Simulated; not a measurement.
C₃H₆BI, SMILES C=CBCI: vertical energies of changing the electron count, run with an electronic-structure code through its Python package.

`c3h6bi_ip.py`:
```python
'''Vertical ionisation energy and electron affinity of C3H6BI.'''

import dft as az

BASIS_SET = 'def2-SVPD'
FUNCTIONAL = 'r2scan'


def energy_of(molecule, charge=0, unpaired=0):
    calc = (
        molecule.calculation()
        .basis(gaussian=BASIS_SET)
        .functional(FUNCTIONAL)
    )
    if charge:
        calc = calc.charge(charge)
    if unpaired:
        calc = calc.spin('collinear', total=unpaired)
    report = calc.run(threads=1, backend='cpu').report
    if report['published_state_doubts']:
        print('  doubts:', report['published_state_doubts'])
    return report['free_energy_ev']

geometry_ang = [
    ('C', (-1.7134, -0.7114, 1.0462)),
    ('C', (-0.7798, -0.6023, 0.1365)),
    ('B', (0.3565, 0.4437, 0.2644)),
    ('C', (1.6432, 0.4934, -0.7889)),
    ('I', (0.8263, 1.1003, -2.7033)),
    ('H', (-1.7918, 0.0139, 1.8922)),
    ('H', (-2.5286, -1.3943, 0.9159)),
    ('H', (-0.738, -1.2609, -0.7165)),
    ('H', (0.4313, 1.1819, 1.2555)),
    ('H', (2.3461, 1.2037, -0.4258)),
    ('H', (2.0137, -0.5251, -0.8556)),
]
c3h6bi = az.Crystal.molecule()
for symbol, xyz in geometry_ang:
    c3h6bi = c3h6bi.atom(symbol, xyz)

# delta-SCF style differences, no relaxation
parent = energy_of(c3h6bi, 0, 0)
cation = energy_of(c3h6bi, 1, 1)
print(f'E(N)   = {parent:.5f} eV')
print(f'E(N-1) = {cation:.5f} eV  (1 unpaired)')
print(f'vertical ionisation energy {cation - parent:.3f} eV')
anion = energy_of(c3h6bi, -1, 1)
print(f'E(N+1) = {anion:.5f} eV  (1 unpaired)')
print(f'vertical electron affinity {parent - anion:.3f} eV' + ('' if anion < parent else ' (unbound in this basis)'))
print(f'fundamental gap IP - EA = {cation + anion - 2 * parent:.3f} eV')
```

What does it cost to change the electron count at this fixed geometry?

At this unrelaxed geometry removing an electron costs 9.08 eV and adding one releases 0.70 eV.

The output:

`python c3h6bi_ip.py` gives:
```text
E(N)   = -11982.76617 eV
E(N-1) = -11973.68945 eV  (1 unpaired)
vertical ionisation energy 9.077 eV
E(N+1) = -11983.46356 eV  (1 unpaired)
vertical electron affinity 0.697 eV
fundamental gap IP - EA = 8.379 eV
```

Reading the output:
- Total energies depend on the basis set; only differences at equal settings carry meaning.
- The geometry is a force-field or estimated start, not a minimum of this method, and the basis set is short of its limit. All parts are taken at fixed geometry, without zero-point energy. At an unrelaxed start these energies can be a whole eV from those at the minimum, and a small affinity can change sign.
- def2 sets replace the cores of elements past krypton by effective core potentials.
- Timing: 99 s on 1 thread of Arm Neoverse V2, on a shared host, peak memory 0.46 GiB.

(Lines on the test bed's own set-up are left out of the output.)
